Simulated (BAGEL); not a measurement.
# ROHF/6-31G(d) (density fitting with qzvpp-jkfit, spherical functions) run of CH4FOSi (SMILES [CH2][SiH](O)F)

Aim: the energy change on altering one bond length of CH4FOSi at ROHF/6-31G* (density fitting with qzvpp-jkfit, spherical functions), from 2 runs. 

The results are computed with BAGEL 1.2.2.

32 further runs of the same task are left out: 32 set aside as unsound or not needed.

### Step 1. Starting point

The species is CH4FOSi (8 atoms), meant as a doublet with charge 0. As SMILES, `[CH2][SiH](O)F`. The coordinates come from a PBE0-D4/def2-TZVP relaxation. This is one conformer, not always the lowest.

Bond lengths: C1–Si2 1.832 Å, Si2–O3 1.633 Å, Si2–F4 1.599 Å, C1–H5 1.086 Å, C1–H6 1.086 Å, Si2–H7 1.476 Å, O3–H8 0.958 Å. Angles: C1–Si2–O3 112.6°, C1–Si2–F4 106.6°, O3–Si2–F4 110.7°, C1–Si2–H7 114.2°, O3–Si2–H7 105.1°, F4–Si2–H7 107.6°, Si2–C1–H5 122.7°, Si2–C1–H6 122.3°, Si2–O3–H8 118.2°, H5–C1–H6 114.9°.

### Step 2. A single-point energy at ROHF/6-31G(d) (density fitting with qzvpp-jkfit, spherical functions)

Contents of calc.json:

```json
{ "bagel" : [

{
  "title" : "molecule",
  "basis" : "6-31gs.json",
  "df_basis" : "qzvpp-jkfit",
  "angstrom" : true,
  "geometry" : [
    { "atom" : "C", "xyz" : [      -1.137900,       0.500400,       0.212700 ] },
    { "atom" : "Si", "xyz" : [       0.368300,      -0.275300,      -0.483200 ] },
    { "atom" : "O", "xyz" : [       1.355200,      -0.875000,       0.671700 ] },
    { "atom" : "F", "xyz" : [       1.114500,       0.855100,      -1.332300 ] },
    { "atom" : "H", "xyz" : [      -1.496300,       1.474500,      -0.105100 ] },
    { "atom" : "H", "xyz" : [      -1.767700,      -0.003400,       0.939800 ] },
    { "atom" : "H", "xyz" : [       0.102300,      -1.410300,      -1.389200 ] },
    { "atom" : "H", "xyz" : [       1.553900,      -0.323300,       1.429800 ] }
  ]
},

{ "title" : "rohf", "nopen" : 1 },

{ "title" : "print", "file" : "orbitals.molden", "orbitals" : true }

]}
```

The basis set 6-31G* is read from a file made from the Basis Set Exchange's data (not shown).

Launch:

```console
BAGEL_NUM_THREADS=1 BAGEL calc.json > calc.out
```

Standard output:

```text
* using 1 threads per process

  ===============================================================
  ===============================================================

  *** Geometry ***

  { "atom" : "C", "xyz" : [     -2.150319,      0.945619,      0.401945 ] },
  { "atom" : "Si", "xyz" : [      0.695986,     -0.520242,     -0.913116 ] },
  { "atom" : "O", "xyz" : [      2.560957,     -1.653510,      1.269329 ] },
  { "atom" : "F", "xyz" : [      2.106100,      1.615905,     -2.517682 ] },
  { "atom" : "H", "xyz" : [     -2.827597,      2.786401,     -0.198610 ] },
  { "atom" : "H", "xyz" : [     -3.340469,     -0.006425,      1.775965 ] },
  { "atom" : "H", "xyz" : [      0.193319,     -2.665081,     -2.625208 ] },
  { "atom" : "H", "xyz" : [      2.936445,     -0.610948,      2.701930 ] },

  Number of auxiliary basis functions:      429

  Since a DF basis is specified, we compute 2- and 3-index integrals:
    o Being stored without compression. Storage requirement is 0.016 GB

  Number of basis functions:       68
  Number of electrons      :       41

    * METHOD: MOLECULE                             0.18

  *** Open-shell HF ***

  === Nuclear Repulsion ===
   173.8207859675

      * DIIS with orbital gradients will be used.

  === ROHF iteration (6-31gs.json) ===
      0       -503.23796775          0.05148988           0.08
      1       -503.39942407          0.03140010           0.08
      2       -503.45077656          0.01936137           0.08
      3       -503.48194029          0.00092043           0.08
      4       -503.48211101          0.00034169           0.08
      5       -503.48214101          0.00015367           0.08
      6       -503.48215205          0.00008603           0.08
      7       -503.48215644          0.00003968           0.08
      8       -503.48215752          0.00001119           0.08
      9       -503.48215780          0.00000485           0.08
     10       -503.48215781          0.00000204           0.08
     11       -503.48215781          0.00000059           0.08
     12       -503.48215781          0.00000031           0.08
     13       -503.48215781          0.00000012           0.08
     14       -503.48215781          0.00000005           0.08
     15       -503.48215781          0.00000003           0.08
     16       -503.48215781          0.00000001           0.08
     17       -503.48215781          0.00000001           0.08
    * SCF iteration converged.

    * S^2 (ROHF) is 0.7500

    * Permanent dipole moment:
           (    0.589431,    -0.284444,    -0.731931) a.u.

    * METHOD: ROHF                                 1.57

    * METHOD: PRINT                                0.01

  ===============================================================
```

It took 1.9 s on 1 thread of Arm Neoverse V1, shared host.

### Step 3. The distorted shape, same level

Contents of hf.json:

```json
{ "bagel": [

{
  "title": "molecule",
  "basis": "6-31gs.json",
  "df_basis": "qzvpp-jkfit",
  "angstrom": true,
  "geometry": [
    { "atom": "C", "xyz": [   -1.363831,    0.616756,    0.317086 ] },
    { "atom": "Si", "xyz": [    0.368300,   -0.275300,   -0.483200 ] },
    { "atom": "O", "xyz": [    1.355200,   -0.875000,    0.671700 ] },
    { "atom": "F", "xyz": [    1.114500,    0.855100,   -1.332300 ] },
    { "atom": "H", "xyz": [   -1.722231,    1.590856,   -0.000714 ] },
    { "atom": "H", "xyz": [   -1.993631,    0.112956,    1.044186 ] },
    { "atom": "H", "xyz": [    0.102300,   -1.410300,   -1.389200 ] },
    { "atom": "H", "xyz": [    1.553900,   -0.323300,    1.429800 ] }
  ]
},
{ "title": "rohf", "nopen": 1 },
{ "title": "print", "file": "orbitals.molden", "orbitals": true }

]}
```

The basis set 6-31G* is read from a file made from the Basis Set Exchange's data (not shown).

Launch:

```console
BAGEL_NUM_THREADS=1 BAGEL hf.json > hf.out
```

Standard output:

```text
* using 1 threads per process

  ===============================================================
  ===============================================================

  *** Geometry ***

  { "atom" : "C", "xyz" : [     -2.577267,      1.165500,      0.599206 ] },
  { "atom" : "Si", "xyz" : [      0.695986,     -0.520242,     -0.913116 ] },
  { "atom" : "O", "xyz" : [      2.560957,     -1.653510,      1.269329 ] },
  { "atom" : "F", "xyz" : [      2.106100,      1.615905,     -2.517682 ] },
  { "atom" : "H", "xyz" : [     -3.254545,      3.006282,     -0.001349 ] },
  { "atom" : "H", "xyz" : [     -3.767417,      0.213456,      1.973226 ] },
  { "atom" : "H", "xyz" : [      0.193319,     -2.665081,     -2.625208 ] },
  { "atom" : "H", "xyz" : [      2.936445,     -0.610948,      2.701930 ] },

  Number of auxiliary basis functions:      429

  Since a DF basis is specified, we compute 2- and 3-index integrals:
    o Being stored without compression. Storage requirement is 0.016 GB

  Number of basis functions:       68
  Number of electrons      :       41

    * METHOD: MOLECULE                             0.18

  *** Open-shell HF ***

  === Nuclear Repulsion ===
   168.1050561933

      * DIIS with orbital gradients will be used.

  === ROHF iteration (6-31gs.json) ===
      0       -503.21707029          0.05185160           0.09
      1       -503.37746459          0.03168120           0.08
      2       -503.42931299          0.01964522           0.08
      3       -503.46120733          0.00089865           0.08
      4       -503.46136327          0.00033246           0.08
      5       -503.46138554          0.00012157           0.08
      6       -503.46139243          0.00007091           0.09
      7       -503.46139521          0.00003921           0.08
      8       -503.46139622          0.00001406           0.08
      9       -503.46139656          0.00000630           0.08
     10       -503.46139666          0.00000272           0.08
     11       -503.46139668          0.00000086           0.08
     12       -503.46139670          0.00000046           0.08
     13       -503.46139670          0.00000020           0.08
     14       -503.46139670          0.00000009           0.08
     15       -503.46139670          0.00000005           0.08
     16       -503.46139670          0.00000002           0.08
     17       -503.46139670          0.00000001           0.08
     18       -503.46139670          0.00000001           0.08
    * SCF iteration converged.

    * S^2 (ROHF) is 0.7500

    * Permanent dipole moment:
           (    0.372281,    -0.161496,    -0.638556) a.u.

    * METHOD: ROHF                                 1.70

    * METHOD: PRINT                                0.01

  ===============================================================
```

Run time: 2 s. Hardware: 1 thread of Arm Neoverse V1, shared host.

### Step 4. Results

Level: ROHF/6-31G* (density fitting with qzvpp-jkfit, spherical functions).

```
                                                          quantity          value
                                         first shape: total energy  -503.48216 Eh
                                        first shape: dipole moment         2.50 D
                                                 first shape: ⟨S²⟩          0.750
                                     distorted shape: total energy  -503.46140 Eh
                                    distorted shape: dipole moment         1.92 D
                                             distorted shape: ⟨S²⟩          0.750
energy change with the C1–Si2 bond stretched from 1.832 to 2.106 Å       0.565 eV
```

With the C1–Si2 bond stretched from 1.832 to 2.106 Å the energy rises by 0.56 eV (54.5 kJ/mol). The first shape isn't relaxed at this level, so the change isn't measured from a minimum.
